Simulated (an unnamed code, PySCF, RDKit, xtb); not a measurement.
# Which structure has the formula [CH8ClSi3]+?, part 2 of 3

Given the formula [CH8ClSi3]+ (charge +1) and nothing else, which arrangement of the atoms is the most stable in the gas at 400 K, and what are its properties?

xtb, the unnamed code and PySCF; isolated molecules. Earlier steps stand in the parts before.

## 7. The relaxed candidates

| label | spin | r2SCAN-D4/def2-SVP (kcal/mol) | B3LYP/6-31G*, relaxed (kcal/mol) | time | note |
| --- | --- | --- | --- | --- | --- |
| c426c | singlet | 0.0 | 0.0 | 22 s |  |
| c052b | singlet | 8.5 | 4.3 | 34 s |  |
| c358a | singlet | 8.6 | 4.3 | 27 s | same minimum as c052b |
| c422c | singlet | 8.8 | 9.6 | 22 s |  |
| c052ar | singlet | 9.0 | 12.1 | 23 s | H-bridged |
| c357ar | singlet | 10.1 | 13.8 | 16 s | H-bridged |

c426c: Bond lengths: Cl2–Si3 2.275 Å, C1–Si4 1.909 Å, Si3–Si4 2.370 Å, C1–Si5 1.862 Å, Cl2–Si5 2.258 Å, Si3–H6 1.477 Å, Si3–H7 1.476 Å, Si4–H8 1.478 Å, Si4–H9 1.480 Å, C1–H10 1.097 Å, C1–H11 1.100 Å, Si5–H12 1.473 Å, Si5–H13 1.472 Å. Some angles: Cl2–Si3–Si4 97.8°, Si3–Cl2–Si5 105.0°, C1–Si4–Si3 103.2°, Si4–C1–Si5 115.2°, C1–Si5–Cl2 102.9°, Cl2–Si3–H6 99.8°, Cl2–Si3–H7 100.2°, Si4–Si3–H6 119.6°, Si4–Si3–H7 120.2°, C1–Si4–H8 112.2°.

c052b: Bond lengths: C1–Si3 1.878 Å, Cl2–Si3 2.241 Å, C1–Si4 1.899 Å, Cl2–Si4 2.320 Å, Si4–Si5 2.365 Å, Si3–H6 1.472 Å, Si3–H7 1.472 Å, C1–H8 1.095 Å, C1–H9 1.096 Å, Si4–H10 1.479 Å, Si5–H11 1.481 Å, Si5–H12 1.481 Å, Si5–H13 1.479 Å. Some angles: C1–Si3–Cl2 91.9°, Si3–C1–Si4 99.9°, Si3–Cl2–Si4 78.7°, C1–Si4–Cl2 89.0°, C1–Si4–Si5 122.4°, Cl2–Si4–Si5 107.7°, C1–Si3–H6 117.4°, C1–Si3–H7 118.0°, Cl2–Si3–H6 103.9°, Cl2–Si3–H7 104.1°.

c358a: Bond lengths: C1–Si3 1.878 Å, Cl2–Si3 2.241 Å, C1–Si4 1.899 Å, Cl2–Si4 2.320 Å, Si4–Si5 2.365 Å, C1–H6 1.095 Å, C1–H7 1.096 Å, Si3–H8 1.472 Å, Si3–H9 1.472 Å, Si4–H10 1.479 Å, Si5–H11 1.480 Å, Si5–H12 1.481 Å, Si5–H13 1.482 Å. Some angles: C1–Si3–Cl2 91.9°, Si3–C1–Si4 99.9°, Si3–Cl2–Si4 78.6°, C1–Si4–Cl2 89.0°, C1–Si4–Si5 122.4°, Cl2–Si4–Si5 107.7°, C1–Si3–H8 117.3°, C1–Si3–H9 118.1°, Cl2–Si3–H8 103.9°, Cl2–Si3–H9 104.1°.

c422c: Bond lengths: C1–Si3 1.936 Å, C1–Si4 1.873 Å, Cl2–Si4 2.263 Å, C1–Si5 1.873 Å, Cl2–Si5 2.263 Å, Si3–H6 1.479 Å, Si3–H7 1.480 Å, Si3–H8 1.482 Å, C1–H9 1.099 Å, Si4–H10 1.472 Å, Si4–H11 1.472 Å, Si5–H12 1.472 Å, Si5–H13 1.472 Å. Some angles: Si3–C1–Si4 115.7°, Si3–C1–Si5 115.7°, Si4–C1–Si5 98.6°, C1–Si4–Cl2 91.8°, Si4–Cl2–Si5 77.7°, C1–Si5–Cl2 91.8°, C1–Si3–H6 107.6°, C1–Si3–H7 107.6°, C1–Si3–H8 107.1°, Si3–C1–H9 108.1°.

## 8. Are they minima? Harmonic frequencies

The lowest few in one piece go on as finalists (c052ar, c357ar drop out). Harmonic vibrations at B3LYP/6-31G* test each finalist and give the zero-point energy and the thermal terms. The first, c426c:

The input, input.yaml:

```yaml
basis:
  gaussian:
    orbitals: 6-31G_st_-spherical.json
crystal:
  periodic: [false, false, false]
  atoms:
    - {symbol: C, position_ang: [1.352794, 1.490366, 0.652601]}
    - {symbol: Cl, position_ang: [1.788264, 1.310688, -2.545242]}
    - {symbol: Si, position_ang: [0.058546, -0.074028, -2.029948]}
    - {symbol: Si, position_ang: [-0.314449, 0.688924, 0.182301]}
    - {symbol: Si, position_ang: [2.135949, 2.531743, -0.677835]}
    - {symbol: H, position_ang: [0.709405, -1.381378, -2.251124]}
    - {symbol: H, position_ang: [-0.888505, 0.276702, -3.106938]}
    - {symbol: H, position_ang: [-0.654873, -0.450272, 1.060898]}
    - {symbol: H, position_ang: [-1.391336, 1.702999, 0.122549]}
    - {symbol: H, position_ang: [2.056966, 0.708623, 0.964401]}
    - {symbol: H, position_ang: [1.185773, 2.136482, 1.527430]}
    - {symbol: H, position_ang: [1.429838, 3.781154, -1.009804]}
    - {symbol: H, position_ang: [3.604626, 2.622332, -0.713593]}
total_charge: 1
hamiltonian:
  xc: {name: B3LYP}
scf:
  lower_state_search: off
phonons: {}
```

The basis set 6-31G* is read from a file made from the Basis Set Exchange's data (not shown).

Command:

```bash
dft run input.yaml --threads 2 --pin off --max-ram 4350MiB --events-out events.jsonl --progress --plain --runs-dir runs
```

Standard output, shortened:

```text
Warning: RAYON_NUM_THREADS=2 ignored (pool sized by the plan → 2); use --threads N
Functional definition: B3LYP
  name "B3LYP"
[...]
1147 factors; integrals over basis functions are off by at most 6.9e-4 eV
[...]
mean field -37316.94844451 eV, -1371.3725609998 hartree, gradient 4.6e-6 eV, S^2 0.000000; 0 other end points of the search recorded, 0 dependent functions left out
[...]
Atom 12 at     3.604626     2.622332    -0.713593 Å, force    -0.000400    -0.000466    -0.000133 eV/Å
Dipole moment:    -0.034026     0.011548     0.291049 e Å
Vibrations: 43.54 112.40 209.77 258.57 327.20 360.33 385.97 422.86 497.98 521.33 592.94 605.02 625.50 656.95 713.24 762.06 771.07 808.73 858.34 922.50 942.95 957.15 1043.61 1125.91 1429.38 2286.75 2303.21 2311.00 2328.48 2335.58 2361.70 3046.09 3105.54 cm⁻¹, zero-point energy 2.233802 eV
Checks for a lower state left out: stability, starts, cluster_reference, orbital_swaps, neighbouring_geometries, increment
```

Wall time 2.2 min (2 threads of Intel Xeon 6975P-C (Granite Rapids), shared host); peak memory 0.23 GiB.

## 9. Zero-point energy and free-energy terms

At 400 K and 1 atm, ideal gas, rigid rotor and harmonic oscillator:

| label | SMILES | spin | point group | lowest mode (cm⁻¹) | zero-point (kcal/mol) | G − E (kcal/mol) |
| --- | --- | --- | --- | --- | --- | --- |
| c426c | C1[SiH2][SiH2][Cl+][SiH2]1 | singlet | C1 | 44 | 51.5 | 20.1 |
| c052b | [SiH3][Si@H]1C[SiH2][Cl+]1 | singlet | C1 | 42 | 51.0 | 18.4 |
| c422c | [SiH3]C1[SiH2][Cl+][SiH2]1 | singlet | Cs | 43 | 50.1 | 18.9 |

Chiral structures get −RT ln 2 for their mirror image.

## 10. The final energy

Each finalist gets a single point at CCSD(T)/def2-SVP + MP2/def2-TZVPP - MP2/def2-SVP.

c426c, CCSD(T)/def2-SVP:

The input, input.yaml:

```yaml
crystal:
  periodic: [false, false, false]
  atoms:
    - symbol: C
      position_ang: [1.352794, 1.490366, 0.652601]
    - symbol: Cl
      position_ang: [1.788264, 1.310688, -2.545242]
    - symbol: Si
      position_ang: [0.058546, -0.074028, -2.029948]
    - symbol: Si
      position_ang: [-0.314449, 0.688924, 0.182301]
    - symbol: Si
      position_ang: [2.135949, 2.531743, -0.677835]
    - symbol: H
      position_ang: [0.709405, -1.381378, -2.251124]
    - symbol: H
      position_ang: [-0.888505, 0.276702, -3.106938]
    - symbol: H
      position_ang: [-0.654873, -0.450272, 1.060898]
    - symbol: H
      position_ang: [-1.391336, 1.702999, 0.122549]
    - symbol: H
      position_ang: [2.056966, 0.708623, 0.964401]
    - symbol: H
      position_ang: [1.185773, 2.136482, 1.527430]
    - symbol: H
      position_ang: [1.429838, 3.781154, -1.009804]
    - symbol: H
      position_ang: [3.604626, 2.622332, -0.713593]
basis:
  gaussian:
    orbitals: def2-SVP
total_charge: 1
correlation:
  method: ccsd_t
  frozen_orbitals: {C: 1, H: 0, Cl: 5, Si: 5}
```

Command:

```bash
dft run input.yaml --threads 2 --pin off --max-ram 4350MiB --events-out events.jsonl --progress --plain --runs-dir runs
```

Standard output, shortened:

```text
Warning: RAYON_NUM_THREADS=2 ignored (pool sized by the plan → 2); use --threads N
Functional definition: HF
  name "HF"
[...]
1216 factors; integrals over basis functions are off by at most 1.2e-3 eV
[...]
mean field -37230.20449712 eV, -1368.1847797303 hartree, gradient 1.1e-6 eV, S^2 0.000000; 0 other end points of the search recorded, 0 dependent functions left out
21 core orbitals not correlated: weight in the atoms' cores, before any rotation towards them, 1.000 or more for the frozen orbitals, at most 0.000 for the correlated occupied ones
reference -37230.20449712 eV, -1368.1847797303 hartree; 15, 15 occupied and 90, 90 virtual orbitals, 1216 factors
second order -15.12062439 eV of doubles, -0.00000000 eV of singles
cycle   1  -16.61462527 eV  change    -1.5e0 eV  update   9.6e-2
[...]
cycle   8  -17.22642432 eV  change   -2.4e-5 eV  update   3.7e-5
perturbative correction -0.49568536 eV, -0.0182161009 hartree
Total energy: -37247.92660680 eV, -1368.8360552483 hartree
```

It took 5.1 s on 2 threads of Intel Xeon 6975P-C (Granite Rapids), shared host; peak memory 0.71 GiB.

## 11. c426c at MP2/def2-TZVPP

Edit input.yaml of step 10 so:

```diff
@@ -31,6 +31,6 @@
   gaussian:
-    orbitals: def2-SVP
+    orbitals: def2-TZVPP
 total_charge: 1
 correlation:
-  method: ccsd_t
+  method: mp2
   frozen_orbitals: {C: 1, H: 0, Cl: 5, Si: 5}
```

Command:

```bash
dft run input.yaml --threads 2 --pin off --max-ram 4350MiB --events-out events.jsonl --progress --plain --runs-dir runs
```

Standard output, shortened:

```text
Warning: RAYON_NUM_THREADS=2 ignored (pool sized by the plan → 2); use --threads N
[... 2 set-up lines as earlier in the session ...]
[...]
1775 factors; integrals over basis functions are off by at most 9.5e-4 eV
[...]
mean field -37244.15606623 eV, -1368.6974904381 hartree, gradient 1.3e-6 eV, S^2 0.000000; 0 other end points of the search recorded, 0 dependent functions left out
21 core orbitals not correlated: weight in the atoms' cores, before any rotation towards them, 1.000 or more for the frozen orbitals, at most 0.000 for the correlated occupied ones
reference -37244.15606623 eV, -1368.6974904381 hartree; 15, 15 occupied and 275, 275 virtual orbitals, 1775 factors
second order -19.41372732 eV of doubles, -0.00000000 eV of singles
Total energy: -37263.56979355 eV, -1369.4109317582 hartree
```

Wall time 7.2 s (2 threads of Intel Xeon 6975P-C (Granite Rapids), shared host); peak memory 0.95 GiB.

## 12. c052b at CCSD(T)/def2-SVP

The input, input.yaml:

```yaml
crystal:
  periodic: [false, false, false]
  atoms:
    - {symbol: C, position_ang: [-0.283747, 0.692408, -0.680741]}
    - {symbol: Cl, position_ang: [1.930611, 0.012210, -2.542676]}
    - {symbol: Si, position_ang: [-0.307588, 0.092272, -2.459833]}
    - {symbol: Si, position_ang: [1.576031, 0.570508, -0.318908]}
    - {symbol: Si, position_ang: [2.900399, 2.469514, 0.165714]}
    - {symbol: H, position_ang: [-0.720007, -1.300070, -2.699206]}
    - {symbol: H, position_ang: [-0.670596, 1.057304, -3.510232]}
    - {symbol: H, position_ang: [-0.658757, 1.718228, -0.597341]}
    - {symbol: H, position_ang: [-0.871032, 0.051928, -0.013401]}
    - {symbol: H, position_ang: [1.925278, -0.721603, 0.310533]}
    - {symbol: H, position_ang: [2.432016, 3.550752, -0.730637]}
    - {symbol: H, position_ang: [2.631569, 2.763540, 1.592580]}
    - {symbol: H, position_ang: [4.304889, 2.079372, -0.086953]}
basis:
  gaussian:
    orbitals: def2-SVP
total_charge: 1
correlation:
  method: ccsd_t
  frozen_orbitals: {C: 1, H: 0, Cl: 5, Si: 5}
```

Command:

```bash
dft run input.yaml --threads 2 --pin off --max-ram 4350MiB --events-out events.jsonl --progress --plain --runs-dir runs
```

Standard output, shortened:

```text
Warning: RAYON_NUM_THREADS=2 ignored (pool sized by the plan → 2); use --threads N
[... 2 set-up lines as earlier in the session ...]
[...]
1217 factors; integrals over basis functions are off by at most 1.1e-3 eV
[...]
mean field -37229.96281768 eV, -1368.1758981745 hartree, gradient 1.2e-6 eV, S^2 0.000000; 0 other end points of the search recorded, 0 dependent functions left out
21 core orbitals not correlated: weight in the atoms' cores, before any rotation towards them, 1.000 or more for the frozen orbitals, at most 0.000 for the correlated occupied ones
reference -37229.96281768 eV, -1368.1758981745 hartree; 15, 15 occupied and 90, 90 virtual orbitals, 1217 factors
second order -15.11574755 eV of doubles, -0.00000000 eV of singles
cycle   1  -16.60902920 eV  change    -1.5e0 eV  update   9.7e-2
[...]
cycle   8  -17.22745267 eV  change   -2.1e-5 eV  update   3.0e-5
perturbative correction -0.49832022 eV, -0.0183129302 hartree
Total energy: -37247.68859057 eV, -1368.8273083132 hartree
```

Run time: 5.1 s. Hardware: 2 threads of Intel Xeon 6975P-C (Granite Rapids), shared host; peak memory 0.71 GiB.

## 13. Free energies and the winner

Energies in kcal/mol from c426c; G adds the thermal terms to the CCSD(T)/def2-SVP + MP2/def2-TZVPP - MP2/def2-SVP energy. The columns left of the relaxed level are at the tight-binding geometries.

| label | SMILES | spin | GFN2-xTB | HF/STO-3G | r2SCAN-D4/def2-SVP | B3LYP/6-31G* | HF/def2-SVP | MP2/def2-SVP | CCSD(T)/def2-SVP + MP2/def2-TZVPP - MP2/def2-SVP | G | share at equilibrium | T1 |
| --- | --- | --- | --- | --- | --- | --- | --- | --- | --- | --- | --- | --- |
| c426c | C1[SiH2][SiH2][Cl+][SiH2]1 | singlet | 0.0 | 0.0 | 0.0 | 0.0 | 0.0 | 0.0 | 0.0 | 0.0 | 95.5 % | 0.011 |
| c052b | [SiH3][Si@H]1C[SiH2][Cl+]1 | singlet | 5.9 | 12.8 | 8.5 | 4.3 | 5.6 | 5.7 | 4.4 | 2.6 | 3.5 % | 0.011 |
| c422c | [SiH3]C1[SiH2][Cl+][SiH2]1 | singlet | 4.9 | 20.6 | 8.8 | 9.6 | 5.7 | 4.4 | 4.9 | 3.7 | 1.0 % | 0.011 |

Lowest found: c426c, `C1[SiH2][SiH2][Cl+][SiH2]1`, a singlet of point group C1. Bond lengths: Cl2–Si3 2.275 Å, C1–Si4 1.909 Å, Si3–Si4 2.370 Å, C1–Si5 1.862 Å, Cl2–Si5 2.258 Å, Si3–H6 1.477 Å, Si3–H7 1.476 Å, Si4–H8 1.478 Å, Si4–H9 1.480 Å, C1–H10 1.097 Å, C1–H11 1.100 Å, Si5–H12 1.473 Å, Si5–H13 1.472 Å. Some angles: Cl2–Si3–Si4 97.8°, Si3–Cl2–Si5 105.0°, C1–Si4–Si3 103.2°, Si4–C1–Si5 115.2°, C1–Si5–Cl2 102.9°, Cl2–Si3–H6 99.8°, Cl2–Si3–H7 100.2°, Si4–Si3–H6 119.6°, Si4–Si3–H7 120.2°, C1–Si4–H8 112.2°.

```xyz
13

C     1.3528    1.4904    0.6526
Cl    1.7883    1.3107   -2.5452
Si    0.0585   -0.0740   -2.0299
Si   -0.3144    0.6889    0.1823
Si    2.1359    2.5317   -0.6778
H     0.7094   -1.3814   -2.2511
H    -0.8885    0.2767   -3.1069
H    -0.6549   -0.4503    1.0609
H    -1.3913    1.7030    0.1225
H     2.0570    0.7086    0.9644
H     1.1858    2.1365    1.5274
H     1.4298    3.7812   -1.0098
H     3.6046    2.6223   -0.7136
```

## 14. Density, orbitals and dipole (PBE0/def2-SVPD)

The input, input.yaml:

```yaml
crystal:
  periodic: [false, false, false]
  atoms:
    - symbol: C
      position_ang: [1.352794, 1.490366, 0.652601]
    - symbol: Cl
      position_ang: [1.788264, 1.310688, -2.545242]
    - symbol: Si
      position_ang: [0.058546, -0.074028, -2.029948]
    - symbol: Si
      position_ang: [-0.314449, 0.688924, 0.182301]
    - symbol: Si
      position_ang: [2.135949, 2.531743, -0.677835]
    - symbol: H
      position_ang: [0.709405, -1.381378, -2.251124]
    - symbol: H
      position_ang: [-0.888505, 0.276702, -3.106938]
    - symbol: H
      position_ang: [-0.654873, -0.450272, 1.060898]
    - symbol: H
      position_ang: [-1.391336, 1.702999, 0.122549]
    - symbol: H
      position_ang: [2.056966, 0.708623, 0.964401]
    - symbol: H
      position_ang: [1.185773, 2.136482, 1.527430]
    - symbol: H
      position_ang: [1.429838, 3.781154, -1.009804]
    - symbol: H
      position_ang: [3.604626, 2.622332, -0.713593]
basis:
  gaussian:
    orbitals: def2-SVPD
total_charge: 1
hamiltonian:
  xc: pbe0
output:
  forces: true
  orbitals: {seedname: orbitals}
```

Command:

```bash
dft run input.yaml --threads 2 --pin off --max-ram 4350MiB --events-out events.jsonl --progress --plain --runs-dir runs
```

Standard output, shortened:

```text
Warning: RAYON_NUM_THREADS=2 ignored (pool sized by the plan → 2); use --threads N
Functional definition: PBE0
  name "PBE0"
[...]
1769 factors; integrals over basis functions are off by at most 1.2e-3 eV
[...]
mean field -37289.90636621 eV, -1370.3787829518 hartree, gradient 7.3e-5 eV, S^2 0.000000; 0 other end points of the search recorded, 0 dependent functions left out
[...]
Atom 8 at    -1.391336     1.702999     0.122549 Å, force    -0.096592     0.102211    -0.019817 eV/Å
Atom 9 at     2.056966     0.708623     0.964401 Å, force     0.121033    -0.131878     0.024596 eV/Å
Atom 10 at     1.185773     2.136482     1.527430 Å, force    -0.038164     0.117415     0.119659 eV/Å
Atom 11 at     1.429838     3.781154    -1.009804 Å, force    -0.081669     0.107857    -0.048456 eV/Å
Atom 12 at     3.604626     2.622332    -0.713593 Å, force     0.148671    -0.020374    -0.013381 eV/Å
Dipole moment:    -0.003350     0.013908     0.234869 e Å
```

It took 4.8 s on 2 threads of Intel Xeon 6975P-C (Granite Rapids), shared host; peak memory 0.6 GiB.

## 15. Frequencies after a tight-binding relaxation (GFN2-xTB)

The input, start.xyz:

```xyz
13
c426c
C      1.352794     1.490366     0.652601
Cl     1.788264     1.310688    -2.545242
Si     0.058546    -0.074028    -2.029948
Si    -0.314449     0.688924     0.182301
Si     2.135949     2.531743    -0.677835
H      0.709405    -1.381378    -2.251124
H     -0.888505     0.276702    -3.106938
H     -0.654873    -0.450272     1.060898
H     -1.391336     1.702999     0.122549
H      2.056966     0.708623     0.964401
H      1.185773     2.136482     1.527430
H      1.429838     3.781154    -1.009804
H      3.604626     2.622332    -0.713593
```

Command:

```bash
xtb start.xyz --gfn 2 --ohess tight --chrg 1
```

Standard output, shortened:

```text
[...]
         ::                     SUMMARY                     ::
         :::::::::::::::::::::::::::::::::::::::::::::::::::::
         :: total energy             -15.584457794403 Eh    ::
         :: gradient norm              0.000129831963 Eh/a0 ::
         :: HOMO-LUMO gap              3.831861860003 eV    ::
         ::.................................................::
         :: SCC energy               -15.703803281434 Eh    ::
         :: -> isotropic ES            0.117405688168 Eh    ::
         :: -> anisotropic ES         -0.010381267089 Eh    ::
         :: -> anisotropic XC         -0.004851752889 Eh    ::
         :: -> dispersion             -0.009943813379 Eh    ::
         :: repulsion energy           0.119345487032 Eh    ::
         :: add. restraining           0.000000000000 Eh    ::
         :: total charge               1.000000000000 e     ::
         :::::::::::::::::::::::::::::::::::::::::::::::::::::
[...]
          | TOTAL ENERGY              -15.584457794700 Eh   |
          | TOTAL ENTHALPY            -15.497181319941 Eh   |
          | TOTAL FREE ENERGY         -15.541666361152 Eh   |
          | GRADIENT NORM               0.000128424508 Eh/α |
[...]
```

[end of part 2 of 3]
